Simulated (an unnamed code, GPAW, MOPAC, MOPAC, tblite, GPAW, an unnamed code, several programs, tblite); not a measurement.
# BaF2 (a single layer) from cheap methods to r2SCAN

BaF2 as a single layer in vacuum is computed with 7 methods, from the cheapest up to r2SCAN.

Method: no spin polarisation, static lattice; gaps from single points on the cell relaxed beforehand with r²SCAN, in MOPAC, tblite, GPAW, the unnamed code (versions at each run).

## 1. The system as given

It takes space group P-6m2 (No. 187, hexagonal). The conventional cell has a = 3.943 Å, b = 3.943 Å, c = 30.280 Å, α = 90.00°, β = 90.00°, γ = 120.00°. Around Ba (site symmetry -6m2) lie 6 F at 2.61 Å. Around F (site symmetry 3m) lie 1 F at 2.55 Å and 3 Ba at 2.61 Å.

Coordinates:

```
Ba F
1.0
     3.94296    0.00000    0.00000
    -1.97148    3.41470    0.00000
     0.00000    0.00000   30.27983
Ba F
1 2
Direct
  0.33333 0.66667 0.29723
  0.66667 0.33333 0.33928
  0.66667 0.33333 0.25518
```

The cell holds a single layer (2H monolayer) with vacuum along c; the form is built, and need not be the compound's stable one.

## 2. PM6 (semi-empirical, MOPAC 23.2.5)

The gap of PM6 and PM7 is a difference of Hartree-Fock-like orbital energies, with no screening; it often comes out too large, and it hangs on the parameters.

Input file run.mop:

```
PM6 1SCF GRADIENTS AUX(PRECISION=6) THREADS=1
crystal as a cluster of 3x3x1 conventional cells

Ba -0.000000 1 2.276467 1 9.000000 1
F 1.971478 1 1.138234 1 10.273324 1
F 1.971478 1 1.138234 1 7.726676 1
Ba -1.971478 1 5.691168 1 9.000000 1
F -0.000000 1 4.552934 1 10.273324 1
F -0.000000 1 4.552934 1 7.726676 1
Ba -3.942957 1 9.105869 1 9.000000 1
F -1.971478 1 7.967635 1 10.273324 1
F -1.971478 1 7.967635 1 7.726676 1
Ba 3.942957 1 2.276467 1 9.000000 1
F 5.914435 1 1.138234 1 10.273324 1
F 5.914435 1 1.138234 1 7.726676 1
Ba 1.971478 1 5.691168 1 9.000000 1
F 3.942957 1 4.552934 1 10.273324 1
F 3.942957 1 4.552934 1 7.726676 1
Ba 0.000000 1 9.105869 1 9.000000 1
F 1.971478 1 7.967635 1 10.273324 1
F 1.971478 1 7.967635 1 7.726676 1
Ba 7.885914 1 2.276467 1 9.000000 1
F 9.857392 1 1.138234 1 10.273324 1
F 9.857392 1 1.138234 1 7.726676 1
Ba 5.914435 1 5.691168 1 9.000000 1
F 7.885914 1 4.552934 1 10.273324 1
F 7.885914 1 4.552934 1 7.726676 1
Ba 3.942957 1 9.105869 1 9.000000 1
F 5.914435 1 7.967635 1 10.273324 1
F 5.914435 1 7.967635 1 7.726676 1
Tv 11.828871 1 0.000000 1 0.000000 1
Tv -5.914435 1 10.244102 1 0.000000 1
```

Launch:

```sh
$ mopac run.mop
```

What it wrote:

```text
be used
 *  1SCF       - DO 1 SCF AND THEN STOP
 *  THREADS=1  - MULTI-THREADING NOT USED
 *  T=         - A TIME OF 172800.0 SECONDS REQUESTED
 *  DUMP=N     - RESTART FILE WRITTEN EVERY 7200.0 SECONDS REQUESTED
 *  AUX        - OUTPUT AUXILIARY INFORMATION
 *  GRADIENTS  - ALL GRADIENTS TO BE PRINTED
 *******************************************************************************
PM6 1SCF GRADIENTS AUX(PRECISION=6) THREADS=1
 crystal as a cluster of 3x3x1 conventional cells

   ATOM   CHEMICAL          X               Y               Z
  NUMBER   SYMBOL      (ANGSTROMS)     (ANGSTROMS)     (ANGSTROMS)

     1      Ba         -0.00000000  *   2.27646700  *   9.00000000  *
     2       F          1.97147800  *   1.13823400  *  10.27332400  *
     3       F          1.97147800  *   1.13823400  *   7.72667600  *
[... 25 lines of this table left out ...]
    29      Tv         -5.91443500  *  10.24410200  *   0.00000000  *

                   THE SYSTEM IS A LAYER STRUCTURE

                UNIT CELL TRANSLATION VECTORS

              X                Y              Z
    T1 =    11.8288710      0.0000000      0.0000000
    T2 =    -5.9144350     10.2441020      0.0000000

          CARTESIAN COORDINATES

    NO.       ATOM           X           Y           Z

     1        Ba         -0.0000      2.2765      9.0000
     2         F          1.9715      1.1382     10.2733
     3         F          1.9715      1.1382      7.7267
[... 23 lines of this table left out ...]
    27         F          5.9144      7.9676      7.7267

 General Reference for PM6:
 "Optimization of Parameters for Semiempirical Methods V: Modification of NDDO Approximations
 and Application to 70 Elements", J. J. P. Stewart, J. Mol. Mod., 13, 1173-1213 (2007)

           Empirical Formula: Ba9 F18  =    27 atoms

      RHF CALCULATION, NO. OF DOUBLY OCCUPIED LEVELS = 72

                   THE SYSTEM IS A LAYER STRUCTURE

                UNIT CELL TRANSLATION VECTORS

              X                Y              Z
    T1 =    11.8288710      0.0000000      0.0000000
    T2 =    -5.9144350     10.2441020      0.0000000

 -------------------------------------------------------------------------------
 PM6 1SCF GRADIENTS AUX(PRECISION=6) THREADS=1
 crystal as a cluster of 3x3x1 conventional cells

     1SCF WAS SPECIFIED, SO BFGS WAS NOT USED
     SCF FIELD WAS ACHIEVED

                              PM6 CALCULATION
                                                       MOPAC v23.2.5 Linux

          FINAL HEAT OF FORMATION =      -2232.13820 KCAL/MOL =   -9339.26623 KJ/MOL

          GRADIENT NORM           =         73.55459          =       14.15559 PER ATOM
          IONIZATION POTENTIAL    =          8.577680 EV
          HOMO LUMO ENERGIES (EV) =         -8.578 -3.515
          NO. OF FILLED LEVELS    =         72
          MOLECULAR WEIGHT        =       1577.9412         POINT GROUP:  C2v

          SCF CALCULATIONS        =          1

          LARGEST ATOMIC GRADIENTS

          Atom     Label                     Cartesian Gradients           Cartesian Coordinates       |Gradient|
                                           X          Y          Z        X          Y          Z

[... 6 lines left out ...]
       FINAL  POINT  AND  DERIVATIVES
[... 63 lines left out ...]
     62         21  F    CARTESIAN Y     1.138234     -0.035206  KCAL/ANGSTROM
     63         21  F    CARTESIAN Z     7.726676    -12.300001  KCAL/ANGSTROM
     64         22 Ba    CARTESIAN X     5.914435      0.035532  KCAL/ANGSTROM
     65         22 Ba    CARTESIAN Y     5.691168      0.184706  KCAL/ANGSTROM
     66         22 Ba    CARTESIAN Z     9.000000     -0.000000  KCAL/ANGSTROM
     67         23  F    CARTESIAN X     7.885914     -0.013182  KCAL/ANGSTROM
     68         23  F    CARTESIAN Y     4.552934     -0.002146  KCAL/ANGSTROM
     69         23  F    CARTESIAN Z    10.273324     12.312761  KCAL/ANGSTROM
     70         24  F    CARTESIAN X     7.885914     -0.013258  KCAL/ANGSTROM
     71         24  F    CARTESIAN Y     4.552934     -0.001990  KCAL/ANGSTROM
     72         24  F    CARTESIAN Z     7.726676    -12.312761  KCAL/ANGSTROM
     73         25 Ba    CARTESIAN X     3.942957      0.061118  KCAL/ANGSTROM
     74         25 Ba    CARTESIAN Y     9.105869     -0.200955  KCAL/ANGSTROM
     75         25 Ba    CARTESIAN Z     9.000000     -0.000000  KCAL/ANGSTROM
     76         26  F    CARTESIAN X     5.914435      0.054259  KCAL/ANGSTROM
     77         26  F    CARTESIAN Y     7.967635      0.018679  KCAL/ANGSTROM
     78         26  F    CARTESIAN Z    10.273324     12.311728  KCAL/ANGSTROM
     79         27  F    CARTESIAN X     5.914435      0.054257  KCAL/ANGSTROM
     80         27  F    CARTESIAN Y     7.967635      0.018679  KCAL/ANGSTROM
     81         27  F    CARTESIAN Z     7.726676    -12.311728  KCAL/ANGSTROM
     82         28 Tv    CARTESIAN X    11.828871    -31.848853  KCAL/ANGSTROM
     83         28 Tv    CARTESIAN Y     0.000000    -18.401130  KCAL/ANGSTROM
     84         28 Tv    CARTESIAN Z     0.000000      0.000066  KCAL/ANGSTROM
     85         29 Tv    CARTESIAN X    -5.914435      0.105748  KCAL/ANGSTROM
     86         29 Tv    CARTESIAN Y    10.244102    -36.489770  KCAL/ANGSTROM
     87         29 Tv    CARTESIAN Z     0.000000      0.000048  KCAL/ANGSTROM

   ATOM   CHEMICAL          X               Y               Z
  NUMBER   SYMBOL      (ANGSTROMS)     (ANGSTROMS)     (ANGSTROMS)

     1      Ba         -0.00000000  *   2.27646700  *   9.00000000  *
     2       F          1.97147800  *   1.13823400  *  10.27332400  *
     3       F          1.97147800  *   1.13823400  *   7.72667600  *
[... 25 lines of this table left out ...]
    29      Tv         -5.91443500  *  10.24410200  *   0.00000000  *

                             CARTESIAN COORDINATES

   1   Ba       -0.000000000     2.276467000     9.000000000
   2    F        1.971478000     1.138234000    10.273324000
   3    F        1.971478000     1.138234000     7.726676000
[... 23 lines of this table left out ...]
  27    F        5.914435000     7.967635000     7.726676000

           Empirical Formula: Ba9 F18  =    27 atoms

                  EIGENVALUES
 -34.14471 -34.14436 -34.14236 -34.13904 -34.13668 -34.13333 -33.87287 -33.79080
 -33.78915 -32.74709 -32.32054 -32.31999 -32.31664 -32.31614 -32.31270 -32.30931
 -31.83509 -31.83255 -10.33105 -10.32507 -10.32238 -10.31582 -10.31253 -10.31100
[... 10 lines of this table left out ...]
   9.38767   9.53221   9.55112  28.69532

              NET ATOMIC CHARGES AND DIPOLE CONTRIBUTIONS

  ATOM NO.   TYPE          CHARGE      No. of ELECS.   s-Pop       p-Pop
    1         Ba           1.040375        0.9596     0.27323     0.68640
    2          F          -0.520025        7.5200     1.92967     5.59035
    3          F          -0.520025        7.5200     1.92967     5.59035
[... 23 lines of this table left out ...]
   27          F          -0.519969        7.5200     1.92967     5.59030

          ATOMIC ORBITAL ELECTRON POPULATIONS

     Atom    s        px        py        pz
    1 Ba   0.27323   0.26897   0.26976   0.14767
    2  F   1.92967   1.84679   1.84848   1.89509
    3  F   1.92967   1.84679   1.84848   1.89509
[... 23 lines of this table left out ...]
   27  F   1.92967   1.84789   1.84689   1.89553

 **********************
 *                    *
 * JOB ENDED NORMALLY *
 *                    *
 **********************

 == MOPAC DONE ==
```

Gap 5.06 eV. The 27 atoms of the cluster fold only a few k-points onto the zone centre, so gap and energy may not be converged in the cluster's size.

## 3. PM7 (semi-empirical, MOPAC 23.2.5)

Input file run.mop:

```
PM7 1SCF GRADIENTS AUX(PRECISION=6) THREADS=1
crystal as a cluster of 3x3x1 conventional cells

Ba -0.000000 1 2.276467 1 9.000000 1
F 1.971478 1 1.138234 1 10.273324 1
F 1.971478 1 1.138234 1 7.726676 1
Ba -1.971478 1 5.691168 1 9.000000 1
F -0.000000 1 4.552934 1 10.273324 1
F -0.000000 1 4.552934 1 7.726676 1
Ba -3.942957 1 9.105869 1 9.000000 1
F -1.971478 1 7.967635 1 10.273324 1
F -1.971478 1 7.967635 1 7.726676 1
Ba 3.942957 1 2.276467 1 9.000000 1
F 5.914435 1 1.138234 1 10.273324 1
F 5.914435 1 1.138234 1 7.726676 1
Ba 1.971478 1 5.691168 1 9.000000 1
F 3.942957 1 4.552934 1 10.273324 1
F 3.942957 1 4.552934 1 7.726676 1
Ba 0.000000 1 9.105869 1 9.000000 1
F 1.971478 1 7.967635 1 10.273324 1
F 1.971478 1 7.967635 1 7.726676 1
Ba 7.885914 1 2.276467 1 9.000000 1
F 9.857392 1 1.138234 1 10.273324 1
F 9.857392 1 1.138234 1 7.726676 1
Ba 5.914435 1 5.691168 1 9.000000 1
F 7.885914 1 4.552934 1 10.273324 1
F 7.885914 1 4.552934 1 7.726676 1
Ba 3.942957 1 9.105869 1 9.000000 1
F 5.914435 1 7.967635 1 10.273324 1
F 5.914435 1 7.967635 1 7.726676 1
Tv 11.828871 1 0.000000 1 0.000000 1
Tv -5.914435 1 10.244102 1 0.000000 1
```

Launch:

```sh
$ mopac run.mop
```

What it wrote (excerpt; [...] marks lines left out):

```text
[...]
           Empirical Formula: Ba9 F18  =    27 atoms
[...]
     SCF FIELD WAS ACHIEVED
[...]
                                                       MOPAC v23.2.5 Linux
          FINAL HEAT OF FORMATION =      -2216.72162 KCAL/MOL =   -9274.76325 KJ/MOL
          GRADIENT NORM           =        107.19013          =       20.62875 PER ATOM
          IONIZATION POTENTIAL    =         13.102894 EV
          HOMO LUMO ENERGIES (EV) =        -13.103 -6.929
          NO. OF FILLED LEVELS    =         72
          MOLECULAR WEIGHT        =       1577.9412         POINT GROUP:  C2v
          SCF CALCULATIONS        =          1
[...]
              NET ATOMIC CHARGES AND DIPOLE CONTRIBUTIONS
  ATOM NO.   TYPE          CHARGE      No. of ELECS.   s-Pop       p-Pop
    1         Ba           1.643898        0.3561     0.24411     0.11199
    2          F          -0.821969        7.8220     1.97718     5.84479
    3          F          -0.821969        7.8220     1.97718     5.84479
    4         Ba           1.643939        0.3561     0.24410     0.11196
    5          F          -0.821969        7.8220     1.97718     5.84479
    6          F          -0.821969        7.8220     1.97718     5.84479
    7         Ba           1.643941        0.3561     0.24410     0.11196
    8          F          -0.821951        7.8220     1.97718     5.84478
    9          F          -0.821951        7.8220     1.97718     5.84478
   10         Ba           1.643900        0.3561     0.24411     0.11199
   11          F          -0.821977        7.8220     1.97718     5.84480
   12          F          -0.821977        7.8220     1.97718     5.84480
[...]
 * JOB ENDED NORMALLY *
[...]
```

Gap 6.17 eV. The 27 atoms of the cluster fold only a few k-points onto the zone centre, so gap and energy may not be converged in the cluster's size.

## 4. GFN2-xTB (tight binding, tblite 0.8.0)

Input file run.py:

```python
import json
from ase import Atoms
from ase.build import make_supercell
from ase.units import Bohr, GPa, Hartree
from tblite.interface import Calculator

atoms = Atoms(['Ba', 'F', 'F'],
              cell=[[3.94295688, 0.0, 0.0], [-1.97147844, 3.41470083, 0.0], [0.0, 0.0, 30.27982584]],
              scaled_positions=[[0.333333333, 0.666666667, 0.297227601], [0.666666667, 0.333333333, 0.339279501], [0.666666667, 0.333333333, 0.255175702]],
              pbc=True)
cluster = make_supercell(atoms, [[3, 0, 0], [0, 3, 0], [0, 0, 1]])
calc = Calculator('GFN2-xTB', cluster.numbers, cluster.positions / Bohr, lattice=cluster.cell[:] / Bohr, periodic=cluster.pbc)
calc.set('temperature', 0.02 / Hartree)
calc.set('max-iter', 150)
res = calc.singlepoint()
levels = res.get('orbital-energies') * Hartree
nv = round(res.get('orbital-occupations').sum() / 2)
cells = len(cluster) // len(atoms)
out = {'energy_per_cell': res.get('energy') * Hartree / cells, 'homo': levels[nv - 1], 'lumo': levels[nv],
       'stress': (-res.get('virial') * Hartree / cluster.get_volume() / GPa).tolist(), 'charges': res.get('charges')[:len(atoms)].tolist(), 'electrons': 2 * nv / cells}
json.dump(out, open('results.json', 'w'))
for key, value in out.items():
    print(key, value)
```

Launch:

```sh
$ python run.py
```

What it wrote:

```text
------------------------------------------------------------
  cycle        total energy    energy error   density error
------------------------------------------------------------
      1     -87.67995442736  -8.7686301E+01   4.2211634E-01
      2     -89.17082619771  -1.4908718E+00   3.8424228E-01
      3     -90.16697249778  -9.9614630E-01   5.0800740E-01
      4     -87.91717506299   2.2497974E+00   2.5048572E+00
      5     -87.42076552448   4.9640954E-01   2.0167627E+00
      6     -87.78887438044  -3.6810886E-01   1.6601435E+00
      7     -90.66686478372  -2.8779904E+00   1.2544566E-01
      8     -90.44347045934   2.2339432E-01   3.5585866E-01
      9     -90.44250261372   9.6784562E-04   3.8332307E-01
     10     -90.68195435915  -2.3945175E-01   1.3605374E-01
     11     -90.69141448033  -9.4601212E-03   8.1084311E-02
     12     -90.68852157670   2.8929036E-03   8.5904289E-02
     13     -90.68768799964   8.3357706E-04   7.9375341E-02
     14     -90.69005425893  -2.3662593E-03   6.6444919E-02
     15     -90.69605887902  -6.0046201E-03   1.7360268E-02
     16     -90.69639511217  -3.3623315E-04   1.4727434E-03
     17     -90.69638785769   7.2544800E-06   1.9094259E-03
     18     -90.69638950025  -1.6425623E-06   1.8487119E-03
     19     -90.69638135124   8.1490064E-06   2.7639688E-03
     20     -90.69639242562  -1.1074377E-05   1.5480398E-03
     21     -90.69639618813  -3.7625131E-06   2.5707821E-04
     22     -90.69639646999  -2.8185926E-07   4.1739122E-05
     23     -90.69639647505  -5.0607838E-09   1.2888820E-05
------------------------------------------------------------

energy_per_cell -274.21940616686334
homo -13.989482116146965
lumo -11.871165256992693
stress [[-0.03820023058783658, -2.2467605310198338e-05, -1.5276404633014418e-14], [-2.2467605310226798e-05, -0.038226175160297214, 8.029669980185246e-15], [-1.5275213230125947e-14, 8.030258832216596e-15, 0.11459223256342814]]
charges [0.7510389642723834, -0.37551926444523875, -0.37551931006483663]
electrons 16.0
```

Gap 2.12 eV. The 27 atoms of the cluster fold only a few k-points onto the zone centre, so gap and energy may not be converged in the cluster's size.

## 5. PBE/single-zeta (small basis, GPAW 26.7.0)

A small atomic basis brings errors of its own in gap and pressure, and the grid adds noise to the pressure.

Input file run.py:

```python
import json
from ase import Atoms
from gpaw import GPAW, PW, FermiDirac

atoms = Atoms(['Ba', 'F', 'F'],
              cell=[[3.94295688, 0.0, 0.0], [-1.97147844, 3.41470083, 0.0], [0.0, 0.0, 30.27982584]],
              scaled_positions=[[0.333333333, 0.666666667, 0.297227601], [0.666666667, 0.333333333, 0.339279501], [0.666666667, 0.333333333, 0.255175702]],
              pbc=True)
calc = GPAW(mode='lcao', basis='sz(dzp)', h=0.2, xc='PBE', kpts={'size': (6, 6, 1), 'gamma': True},
            occupations=FermiDirac(0.02), maxiter=100, legacy_gpaw=True, txt='gpaw.txt')
atoms.calc = calc
res = {'energy': atoms.get_potential_energy(force_consistent=True)}
res['electrons'] = calc.get_number_of_electrons()
res['k'] = calc.get_ibz_k_points().tolist()
res['levels'] = [calc.get_eigenvalues(kpt=i).tolist() for i in range(len(res['k']))]
points = [[0.0, 0.0, 0.0], [0.5, 0.0, 0.0], [0.333333, 0.333333, 0.0], [0.1875, 0.1875, 0.0]]
bands = calc.fixed_density(kpts=points, symmetry='off', txt='bands.txt')
res['points'] = [bands.get_eigenvalues(kpt=i).tolist() for i in range(len(points))]
json.dump(res, open('results.json', 'w'))
print('free energy (eV):', round(res['energy'], 5))
```

Launch:

```sh
$ python run.py
```

What it wrote (excerpt; [...] marks lines left out):

```text
[...]
    cutoffs:
[...]
  Total Charge: 0.000000
[...]
Number of atoms: 3
[...]
Number of bands in calculation: 13
Number of valence electrons: 24
[...]
iter:   1   -15.271556        c
[...]
iter:   9   -13.252442c       c -4.05c
Converged after 9 iterations.
Dipole moment: (-3.518869, 2.372817, -0.000026) |e|*Ang
Energy contributions relative to reference atoms: (reference = -226706.004082)
Kinetic:        +50.345963
Potential:      -43.921076
External:        +0.000000
XC:             -21.299195
Entropy (-ST):   -0.000000
Local:           +1.621866
SIC:             +0.000000
--------------------------
Free energy:    -13.252442
Extrapolated:   -13.252442
[...]
 Kpt  Band  Eigenvalues  Occupancy
  0    10     -6.89523    2.00000
  0    11     -5.95532    2.00000
  0    12     -0.18775    0.00000
  1    10     -6.85535    2.00000
  1    11     -5.91973    2.00000
  1    12      0.01570    0.00000
Fermi level: -5.16694
Gap: 5.496 eV
Transition (v -> c):
  (s=0, k=12, n=11, [0.50, 0.50, 0.00]) -> (s=0, k=9, n=12, [0.33, 0.33, 0.00])
Direct/indirect transitions are different
Direct gap: 5.497 eV
Transition at: (s=0, k=9, n=11, [0.33, 0.33, 0.00])
free energy (eV): -13.25244
```

Wall time 13 s (1 thread of Arm Neoverse V1, shared host); peak memory 0.21 GiB.

Gap 5.50 eV.

(Continued in part 2 of 2.)
